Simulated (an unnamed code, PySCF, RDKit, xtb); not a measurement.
# Isomers of C3H10FNSi, a sample narrowed down

A sample of isomers of C3H10FNSi is drawn. Aim: find which of them has the lowest free energy at 298.15 K, then its properties. The sample is small against all isomers, and the most stable one of this formula need not be in it.

Plan: many cheap relaxations first (GFN2-xTB), then density-functional screening, relaxation at PBE0-D3(BJ)/def2-SVP, vibrations (at GFN2-xTB) and a final energy. The numbers are computed, not measured.

**1. Candidates**

Isomers were taken from a list of plausible structures; this is a sample, not all of them. That gives 7 candidates.

| label | SMILES | spin |
| --- | --- | --- |
| c114 | CCN(C)[SiH2]F | singlet |
| c133 | C[C@H](CN)[SiH2]F | singlet |
| c534 | CC(C)N[SiH2]F | singlet |
| c583 | N[SiH2]CCCF | singlet |
| c768 | CC(C)[Si@H](N)F | singlet |
| c833 | C[C@H](N)C[SiH2]F | singlet |
| c864 | CN(C)[SiH2]CF | singlet |

Candidates are built by distance geometry, with a force field where one applies, in up to four conformers (letters a to d).

**2. Cheap relaxation of all starts**

All 27 starts are relaxed the same way. One of them, c133b (taken from a list of plausible isomers, embedded by distance geometry and MMFF94), in full:

Contents of start.xyz:

```xyz
16
c133b
C     -1.258731    -0.148402    -1.511107
C     -0.281769     0.035172    -0.336795
C     -0.296860    -1.215957     0.557560
F     -2.026338     1.601444     1.277487
N      0.036352    -2.455256    -0.071025
Si    -0.506693     1.645022     0.669735
H     -1.063177    -0.943455    -2.100458
H     -1.223195     0.805305    -2.135076
H     -2.308345    -0.236567    -1.140305
H      0.725429     0.076182    -0.786730
H     -1.306072    -1.316932     0.995068
H      0.394866    -1.058458     1.424921
H     -0.651019    -2.706328    -0.805264
H      0.922086    -2.354270    -0.624196
H      0.444229     1.711584     1.761799
H     -0.413368     2.826957    -0.237052
```

The run is started by

```console
xtb start.xyz --gfn 2 --opt
```

Standard output (excerpt; [...] marks lines left out):

```text
* xtb version 6.7.1
[...]
          :  # basis functions                  40          :
[...]
          :  # electrons                        38          :
[...]
          :  Hamiltonian                  GFN2-xTB          :
[...]
          :  net charge                          0          :
          :  unpaired electrons                  0          :
[...]
   *** convergence criteria satisfied after 12 iterations ***
[...]
   *** GEOMETRY OPTIMIZATION CONVERGED AFTER 8 ITERATIONS ***
[...]
   *** convergence criteria satisfied after 3 iterations ***
[...]
         ::                     SUMMARY                     ::
         :::::::::::::::::::::::::::::::::::::::::::::::::::::
         :: total energy             -20.955544232727 Eh    ::
         :: gradient norm              0.000445429059 Eh/a0 ::
         :: HOMO-LUMO gap              4.736668558802 eV    ::
         ::.................................................::
         :: SCC energy               -21.171254652603 Eh    ::
         :: -> isotropic ES            0.038198136068 Eh    ::
         :: -> anisotropic ES          0.005336842583 Eh    ::
         :: -> anisotropic XC          0.010216581654 Eh    ::
         :: -> dispersion             -0.010082432195 Eh    ::
         :: repulsion energy           0.215710419877 Eh    ::
         :: add. restraining           0.000000000000 Eh    ::
         :: total charge              -0.000000000000 e     ::
         :::::::::::::::::::::::::::::::::::::::::::::::::::::
[...]
        19        2.0000           -0.3644262              -9.9165 (HOMO)
        20                         -0.1903568              -5.1799 (LUMO)
[...]
          | TOTAL ENERGY              -20.955544232727 Eh   |
          | GRADIENT NORM               0.000445429059 Eh/α |
          | HOMO-LUMO GAP               4.736668558802 eV   |
           -------------------------------------------------
[...]
```

**3. What the search left**

27 of the 27 relaxations converged. 27 distinct structures remain, the lowest 22 here:

| label | start | SMILES after | spin | energy (kcal/mol) |
| --- | --- | --- | --- | --- |
| c534b | drawn | CC(C)N[SiH2]F | singlet | 0.0 |
| c534d | drawn | CC(C)N[SiH2]F | singlet | 0.7 |
| c534a | drawn | CC(C)N[SiH2]F | singlet | 0.9 |
| c534c | drawn | CC(C)N[SiH2]F | singlet | 1.4 |
| c114b | drawn | CCN(C)[SiH2]F | singlet | 2.9 |
| c114d | drawn | CCN(C)[SiH2]F | singlet | 4.3 |
| c114a | drawn | CCN(C)[SiH2]F | singlet | 4.3 |
| c114c | drawn | CCN(C)[SiH2]F | singlet | 5.1 |
| c768b | drawn | CC(C)[Si@H](N)F | singlet | 13.7 |
| c768c | drawn | CC(C)[Si@H](N)F | singlet | 14.9 |
| c768a | drawn | CC(C)[Si@H](N)F | singlet | 14.9 |
| c833d | drawn | C[C@H](N)C[SiH2]F | singlet | 27.6 |
| c833c | drawn | C[C@H](N)C[SiH2]F | singlet | 28.1 |
| c833a | drawn | C[C@H](N)C[SiH2]F | singlet | 28.6 |
| c833b | drawn | C[C@H](N)C[SiH2]F | singlet | 28.6 |
| c133b | drawn | C[C@H](CN)[SiH2]F | singlet | 31.8 |
| c133a | drawn | C[C@H](CN)[SiH2]F | singlet | 32.1 |
| c133c | drawn | C[C@H](CN)[SiH2]F | singlet | 32.1 |
| c133d | drawn | C[C@H](CN)[SiH2]F | singlet | 32.4 |
| c583a | drawn | N[SiH2]CCCF | singlet | 54.5 |
| c583b | drawn | N[SiH2]CCCF | singlet | 54.6 |
| c583c | drawn | N[SiH2]CCCF | singlet | 54.8 |

**4. Single points on the low minima**

A choice of the minima (the low ones first, few conformers of a pattern, up to a cap) and the lowest that fell apart get a single point at r2SCAN-D4/def2-SVP on the tight-binding geometry, and one at HF/STO-3G for comparison. The lowest singlets are also tried as triplets at the same geometry (label ending in t). Within 30 kcal/mol but not screened, among others: c534a, c534c, c114a, c114c, c768a, c833a, c833b. The first, c534b:

Contents of input.yaml:

```yaml
crystal:
  periodic: [false, false, false]
  atoms:
    - {symbol: C, position_ang: [0.233582, 0.792315, -0.896050]}
    - {symbol: C, position_ang: [-0.413740, -0.474741, -1.460073]}
    - {symbol: C, position_ang: [0.587510, -1.268336, -2.297848]}
    - {symbol: F, position_ang: [-2.562387, -2.397668, 1.310524]}
    - {symbol: N, position_ang: [-0.945524, -1.315396, -0.411571]}
    - {symbol: Si, position_ang: [-2.509196, -1.182402, 0.257122]}
    - {symbol: H, position_ang: [1.074688, 0.531549, -0.256493]}
    - {symbol: H, position_ang: [-0.490064, 1.349763, -0.306319]}
    - {symbol: H, position_ang: [0.593672, 1.427316, -1.701337]}
    - {symbol: H, position_ang: [-1.260298, -0.185176, -2.091863]}
    - {symbol: H, position_ang: [0.928701, -0.678272, -3.144116]}
    - {symbol: H, position_ang: [0.123241, -2.178438, -2.668554]}
    - {symbol: H, position_ang: [1.450528, -1.541119, -1.693374]}
    - {symbol: H, position_ang: [-0.213333, -1.700360, 0.168340]}
    - {symbol: H, position_ang: [-3.497421, -1.442329, -0.778602]}
    - {symbol: H, position_ang: [-2.814421, -0.002891, 1.065155]}
basis:
  gaussian: {orbitals: def2-SVP}
hamiltonian: {xc: {name: r2SCAN}, dispersion: d4}
scf: {lower_state_search: off}
```

The run is started by

```console
dft run input.yaml --threads 4 --pin off --max-ram 7830MiB --events-out events.jsonl --progress --plain --runs-dir runs
```

Standard output (excerpt; [...] marks lines left out):

```text
Warning: RAYON_NUM_THREADS=4 ignored (pool sized by the plan → 4); use --threads N
Functional definition: r2SCAN
  name "r2SCAN"
[...]
1570 factors; their error is unknown
[...]
mean field -15347.86757530 eV, -564.0237302339 hartree, gradient 9.0e-6 eV, S^2 0.000000; 0 other end points of the search recorded, 0 dependent functions left out
reference -15347.86758685 eV, -564.0237306583 hartree; 29, 29 occupied and 109, 109 virtual orbitals, 1570 factors
Total energy: -15347.95698171 eV, -564.0270158590 hartree
Checks for a lower state left out: stability, starts, cluster_reference, orbital_swaps, neighbouring_geometries, increment
```

Run time: 1.6 s. Hardware: 4 threads of Arm Neoverse V2, shared host; peak memory 0.18 GiB.

Relative energies in kcal/mol, each column from its lowest structure that stays in one piece:

| label | SMILES | spin | GFN2-xTB | HF/STO-3G | r2SCAN-D4/def2-SVP |
| --- | --- | --- | --- | --- | --- |
| c768b | CC(C)[Si@H](N)F | singlet | 13.7 | 0.1 | 0.0 |
| c768c | CC(C)[Si@H](N)F | singlet | 14.9 | 0.0 | 1.0 |
| c534b | CC(C)N[SiH2]F | singlet | 0.0 | 8.7 | 13.5 |
| c534d | CC(C)N[SiH2]F | singlet | 0.7 | 10.3 | 14.1 |
| c114b | CCN(C)[SiH2]F | singlet | 2.9 | 12.0 | 20.9 |
| c114d | CCN(C)[SiH2]F | singlet | 4.3 | 14.3 | 22.2 |
| c833d | C[C@H](N)C[SiH2]F | singlet | 27.6 | 18.5 | 25.6 |
| c833c | C[C@H](N)C[SiH2]F | singlet | 28.1 | 20.1 | 27.8 |
| c534bt | CC(C)N[SiH2]F | triplet | – | – | 143.7 |
| c768bt | CC(C)[Si@H](N)F | triplet | – | – | 148.1 |

Measured from c768b, GFN2-xTB misplaces c114b by 32 kcal/mol against r2SCAN-D4/def2-SVP, so minima dropped on its energies alone could hide the lowest isomer.

**5. Third filter: density-functional geometries**

3 candidates are relaxed at PBE0-D3(BJ)/def2-SVP (chosen among the lowest in one piece, one conformer a pattern). The first, c768b:

Contents of input.yaml:

```yaml
crystal:
  periodic: [false, false, false]
  atoms:
    - symbol: C
      position_ang: [-0.000081, -0.190083, 0.588625]
    - symbol: C
      position_ang: [0.069632, -1.036274, -0.682529]
    - symbol: C
      position_ang: [0.825931, -0.281002, -1.774303]
    - symbol: F
      position_ang: [-2.452482, -2.274367, -0.037726]
    - symbol: "N"
      position_ang: [-2.603608, -0.189342, -1.602292]
    - symbol: Si
      position_ang: [-1.658956, -1.580503, -1.261285]
    - symbol: H
      position_ang: [-0.559754, 0.724677, 0.407402]
    - symbol: H
      position_ang: [-0.493593, -0.738936, 1.386839]
    - symbol: H
      position_ang: [1.000745, 0.080543, 0.924293]
    - symbol: H
      position_ang: [0.647833, -1.937236, -0.448558]
    - symbol: H
      position_ang: [0.316782, 0.649565, -2.016568]
    - symbol: H
      position_ang: [0.900669, -0.877202, -2.681429]
    - symbol: H
      position_ang: [1.834295, -0.035839, -1.443003]
    - symbol: H
      position_ang: [-1.604887, -2.641867, -2.264274]
    - symbol: H
      position_ang: [-3.606175, -0.283304, -1.631905]
    - symbol: H
      position_ang: [-2.292763, 0.472134, -2.292663]
basis:
  gaussian:
    orbitals: def2-SVP
hamiltonian:
  xc: pbe0
  dispersion: d3bj
scf:
  lower_state_search: off
relax:
  f_tol: 0.006
```

The run is started by

```console
dft run input.yaml --threads 4 --pin off --max-ram 7830MiB --events-out events.jsonl --progress --plain --runs-dir runs
```

Standard output (excerpt; [...] marks lines left out):

```text
Warning: RAYON_NUM_THREADS=4 ignored (pool sized by the plan → 4); use --threads N
[...]
Functional definition: PBE0
  name "PBE0"
[...]
1515 factors; integrals over basis functions are off by at most 3.3e-4 eV
[...]
mean field -15341.64945611 eV, -563.7952185684 hartree, gradient 3.2e-6 eV, S^2 0.000000; 0 other end points of the search recorded, 0 dependent functions left out
[...]
Atom 12 at     1.865590    -0.098991    -1.501723 Å, force    -0.000177    -0.000060     0.000064 eV/Å
Atom 13 at    -1.623577    -2.509478    -2.402931 Å, force     0.000049    -0.000052     0.000261 eV/Å
Atom 14 at    -3.429676    -0.323093    -2.234563 Å, force    -0.000145     0.001739     0.000144 eV/Å
Atom 15 at    -2.640740     0.600265    -1.087851 Å, force    -0.000346     0.000319    -0.000264 eV/Å
Dipole moment:    -0.002045     0.344547    -0.130759 e Å
Checks for a lower state left out: stability, starts, cluster_reference, orbital_swaps, neighbouring_geometries, increment
```

Wall time 40 s (4 threads of Arm Neoverse V2, shared host); peak memory 0.34 GiB.

Energy change by step (eV): 0.0000, -0.0724, -0.0819, -0.0846, -0.0865, -0.0998, -0.0699, -0.1172, -0.1294, -0.1492, -0.1697, -0.1682, -0.1778, -0.1821, -0.1811, -0.1836, -0.1848, -0.1854, -0.1857, -0.1858, -0.1858, -0.1859.

After the run. Bond lengths: C1–C2 1.530 Å, C2–C3 1.528 Å, C2–Si6 1.875 Å, F4–Si6 1.640 Å, N5–Si6 1.714 Å, C1–H7 1.103 Å, C1–H8 1.101 Å, C1–H9 1.103 Å, C2–H10 1.106 Å, C3–H11 1.102 Å, C3–H12 1.102 Å, C3–H13 1.103 Å, Si6–H14 1.489 Å, N5–H15 1.013 Å, N5–H16 1.014 Å. Some angles: C1–C2–C3 112.2°, C1–C2–Si6 111.2°, C3–C2–Si6 111.4°, C2–Si6–F4 106.2°, C2–Si6–N5 110.3°, F4–Si6–N5 112.8°, C1–C2–H10 107.9°, C3–C2–H10 108.7°, Si6–C2–H10 105.0°, C2–C1–H7 111.4°.

**6. Ranking at PBE0-D3(BJ)/def2-SVP**

| label | spin | r2SCAN-D4/def2-SVP (kcal/mol) | PBE0-D3(BJ)/def2-SVP, relaxed (kcal/mol) | time |
| --- | --- | --- | --- | --- |
| c768b | singlet | 0.0 | 0.0 | 40 s |
| c534b | singlet | 13.5 | 11.0 | 35 s |
| c114b | singlet | 20.9 | 19.6 | 31 s |

c768b: Bond lengths: C1–C2 1.530 Å, C2–C3 1.528 Å, C2–Si6 1.875 Å, F4–Si6 1.640 Å, N5–Si6 1.714 Å, C1–H7 1.103 Å, C1–H8 1.101 Å, C1–H9 1.103 Å, C2–H10 1.106 Å, C3–H11 1.102 Å, C3–H12 1.102 Å, C3–H13 1.103 Å, Si6–H14 1.489 Å, N5–H15 1.013 Å, N5–H16 1.014 Å. Some angles: C1–C2–C3 112.2°, C1–C2–Si6 111.2°, C3–C2–Si6 111.4°, C2–Si6–F4 106.2°, C2–Si6–N5 110.3°, F4–Si6–N5 112.8°, C1–C2–H10 107.9°, C3–C2–H10 108.7°, Si6–C2–H10 105.0°, C2–C1–H7 111.4°.

c534b: Bond lengths: C1–C2 1.522 Å, C2–C3 1.526 Å, C2–N5 1.456 Å, F4–Si6 1.634 Å, N5–Si6 1.708 Å, C1–H7 1.103 Å, C1–H8 1.100 Å, C1–H9 1.100 Å, C2–H10 1.106 Å, C3–H11 1.101 Å, C3–H12 1.100 Å, C3–H13 1.103 Å, N5–H14 1.016 Å, Si6–H15 1.487 Å, Si6–H16 1.486 Å. Some angles: C1–C2–C3 112.0°, C1–C2–N5 110.4°, C3–C2–N5 112.1°, C2–N5–Si6 125.1°, F4–Si6–N5 113.8°, C1–C2–H10 107.8°, C3–C2–H10 107.9°, N5–C2–H10 106.4°, C2–C1–H7 110.5°, C2–C1–H8 110.7°.

c114b: Bond lengths: C1–C2 1.521 Å, C2–N5 1.452 Å, C3–N5 1.445 Å, F4–Si6 1.633 Å, N5–Si6 1.712 Å, C1–H7 1.101 Å, C1–H8 1.101 Å, C1–H9 1.101 Å, C2–H10 1.108 Å, C2–H11 1.102 Å, C3–H12 1.104 Å, C3–H13 1.100 Å, C3–H14 1.107 Å, Si6–H15 1.486 Å, Si6–H16 1.487 Å. Some angles: C1–C2–N5 113.9°, C2–N5–C3 115.7°, C2–N5–Si6 121.4°, C3–N5–Si6 121.8°, F4–Si6–N5 114.0°, C1–C2–H10 109.7°, C1–C2–H11 109.0°, N5–C2–H10 109.7°, N5–C2–H11 108.5°, C2–C1–H7 111.9°.

**7. Vibrations and thermal terms**

The lowest few in one piece go on as finalists. In this search the thermal terms come from GFN2-xTB at its own nearest minimum. The first, c768b:

Contents of start.xyz:

```xyz
16
c768b
C     -0.024116    -0.108780     0.537217
C      0.064984    -1.024884    -0.684417
C      0.852529    -0.387813    -1.827831
F     -2.284841    -2.409666     0.003982
N     -2.580315    -0.210307    -1.693582
Si    -1.637690    -1.570961    -1.247571
H     -0.517589     0.846482     0.289576
H     -0.588151    -0.576608     1.358656
H      0.979398     0.142548     0.918886
H      0.576708    -1.955841    -0.375706
H      0.348231     0.519695    -2.197070
H      0.962841    -1.071602    -2.684449
H      1.865590    -0.098991    -1.501723
H     -1.623577    -2.509478    -2.402931
H     -3.429676    -0.323093    -2.234563
H     -2.640740     0.600265    -1.087851
```

The run is started by

```console
xtb start.xyz --gfn 2 --ohess tight
```

Standard output (excerpt; [...] marks lines left out):

```text
[...]
         ::                     SUMMARY                     ::
         :::::::::::::::::::::::::::::::::::::::::::::::::::::
         :: total energy             -20.982972626132 Eh    ::
         :: gradient norm              0.000359970320 Eh/a0 ::
         :: HOMO-LUMO gap              6.452583119891 eV    ::
         ::.................................................::
         :: SCC energy               -21.217061619913 Eh    ::
         :: -> isotropic ES            0.041946663393 Eh    ::
         :: -> anisotropic ES          0.005924943300 Eh    ::
         :: -> anisotropic XC          0.006503211966 Eh    ::
         :: -> dispersion             -0.010056655530 Eh    ::
         :: repulsion energy           0.234088993782 Eh    ::
         :: add. restraining           0.000000000000 Eh    ::
         :: total charge              -0.000000000000 e     ::
         :::::::::::::::::::::::::::::::::::::::::::::::::::::
[...]
          | TOTAL ENERGY              -20.982972626146 Eh   |
          | TOTAL ENTHALPY            -20.843278874969 Eh   |
          | TOTAL FREE ENERGY         -20.887177981003 Eh   |
          | GRADIENT NORM               0.000359840794 Eh/α |
[...]
```

**8. Zero-point energy and free-energy terms**

As xtb prints them, at 298.15 K, with its own treatment of low modes:

| label | SMILES | spin | lowest mode (cm⁻¹) | zero-point (kcal/mol) | G − E (kcal/mol) |
| --- | --- | --- | --- | --- | --- |
| c768b | CC(C)[Si@H](N)F | singlet | 36 | 81.1 | 60.1 |
| c534b | CC(C)N[SiH2]F | singlet | 34 | 80.4 | 59.5 |
| c114b | CCN(C)[SiH2]F | singlet | 50i | 80.2 | 59.6 |

c114b keeps an imaginary mode, so the thermal terms were not taken at a true minimum.

**9. Energies at the top level**

Each finalist gets a single point at CCSD(T)/def2-SVP + MP2/def2-TZVPP - MP2/def2-SVP.

c768b, CCSD(T)/def2-SVP:

Contents of input.yaml:

```yaml
basis:
  gaussian: {orbitals: def2-SVP}
crystal:
  periodic: [false, false, false]
  atoms:
    - {symbol: C, position_ang: [-0.024116, -0.108780, 0.537217]}
    - {symbol: C, position_ang: [0.064984, -1.024884, -0.684417]}
    - {symbol: C, position_ang: [0.852529, -0.387813, -1.827831]}
    - {symbol: F, position_ang: [-2.284841, -2.409666, 0.003982]}
    - {symbol: "N", position_ang: [-2.580315, -0.210307, -1.693582]}
    - {symbol: Si, position_ang: [-1.637690, -1.570961, -1.247571]}
    - {symbol: H, position_ang: [-0.517589, 0.846482, 0.289576]}
    - {symbol: H, position_ang: [-0.588151, -0.576608, 1.358656]}
    - {symbol: H, position_ang: [0.979398, 0.142548, 0.918886]}
    - {symbol: H, position_ang: [0.576708, -1.955841, -0.375706]}
    - {symbol: H, position_ang: [0.348231, 0.519695, -2.197070]}
    - {symbol: H, position_ang: [0.962841, -1.071602, -2.684449]}
    - {symbol: H, position_ang: [1.865590, -0.098991, -1.501723]}
    - {symbol: H, position_ang: [-1.623577, -2.509478, -2.402931]}
    - {symbol: H, position_ang: [-3.429676, -0.323093, -2.234563]}
    - {symbol: H, position_ang: [-2.640740, 0.600265, -1.087851]}
correlation: {method: ccsd_t, frozen_orbitals: {Si: 5, H: 0, C: 1, "N": 1, F: 1}}
```

The run is started by

```console
dft run input.yaml --threads 4 --pin off --max-ram 7830MiB --events-out events.jsonl --progress --plain --runs-dir runs
```

Standard output (excerpt; [...] marks lines left out):

```text
Warning: RAYON_NUM_THREADS=4 ignored (pool sized by the plan → 4); use --threads N
Functional definition: HF
  name "HF"
[...]
1396 factors; integrals over basis functions are off by at most 1.3e-3 eV
[...]
mean field -15294.25032642 eV, -562.0533326806 hartree, gradient 2.8e-6 eV, S^2 0.000000; 0 other end points of the search recorded, 0 dependent functions left out
10 core orbitals not correlated: weight in the atoms' cores, before any rotation towards them, 1.000 or more for the frozen orbitals, at most 0.000 for the correlated occupied ones
reference -15294.25032642 eV, -562.0533326806 hartree; 19, 19 occupied and 109, 109 virtual orbitals, 1396 factors
second order -24.21495723 eV of doubles, -0.00000000 eV of singles
cycle   1  -25.27278162 eV  change    -1.1e0 eV  update   1.0e-1
[...]
cycle   8  -25.98821851 eV  change    4.2e-5 eV  update   3.8e-5
perturbative correction -0.65802084 eV, -0.0241818198 hartree
Total energy: -15320.89656576 eV, -563.0325639150 hartree
```

Run time: 18 s. Hardware: 4 threads of Arm Neoverse V2, shared host; peak memory 1.1 GiB.

**10. c768b at MP2/def2-TZVPP**

input.yaml: that of step 9 with these lines changed.

```diff
@@ -1,3 +1 @@
-basis:
-  gaussian: {orbitals: def2-SVP}
 crystal:
@@ -21,2 +19,7 @@
     - {symbol: H, position_ang: [-2.640740, 0.600265, -1.087851]}
-correlation: {method: ccsd_t, frozen_orbitals: {Si: 5, H: 0, C: 1, "N": 1, F: 1}}
+basis:
+  gaussian:
+    orbitals: def2-TZVPP
+correlation:
+  method: mp2
+  frozen_orbitals: {Si: 5, H: 0, C: 1, "N": 1, F: 1}
```

The run is started by

```console
dft run input.yaml --threads 4 --pin off --max-ram 7830MiB --events-out events.jsonl --progress --plain --runs-dir runs
```

Standard output (excerpt; [...] marks lines left out):

```text
Warning: RAYON_NUM_THREADS=4 ignored (pool sized by the plan → 4); use --threads N
[... 2 set-up lines as earlier in the session ...]
[...]
1967 factors; integrals over basis functions are off by at most 1.0e-3 eV
[...]
mean field -15306.05988990 eV, -562.4873261337 hartree, gradient 9.8e-6 eV, S^2 0.000000; 0 other end points of the search recorded, 0 dependent functions left out
10 core orbitals not correlated: weight in the atoms' cores, before any rotation towards them, 1.000 or more for the frozen orbitals, at most 0.000 for the correlated occupied ones
reference -15306.05988990 eV, -562.4873261337 hartree; 19, 19 occupied and 308, 308 virtual orbitals, 1967 factors
second order -30.47958379 eV of doubles, -0.00000000 eV of singles
Total energy: -15336.53947369 eV, -563.6074301784 hartree
```

Wall time 6.3 s (4 threads of Arm Neoverse V2, shared host); peak memory 1.1 GiB.

(Part 1 of 2 ends here.)
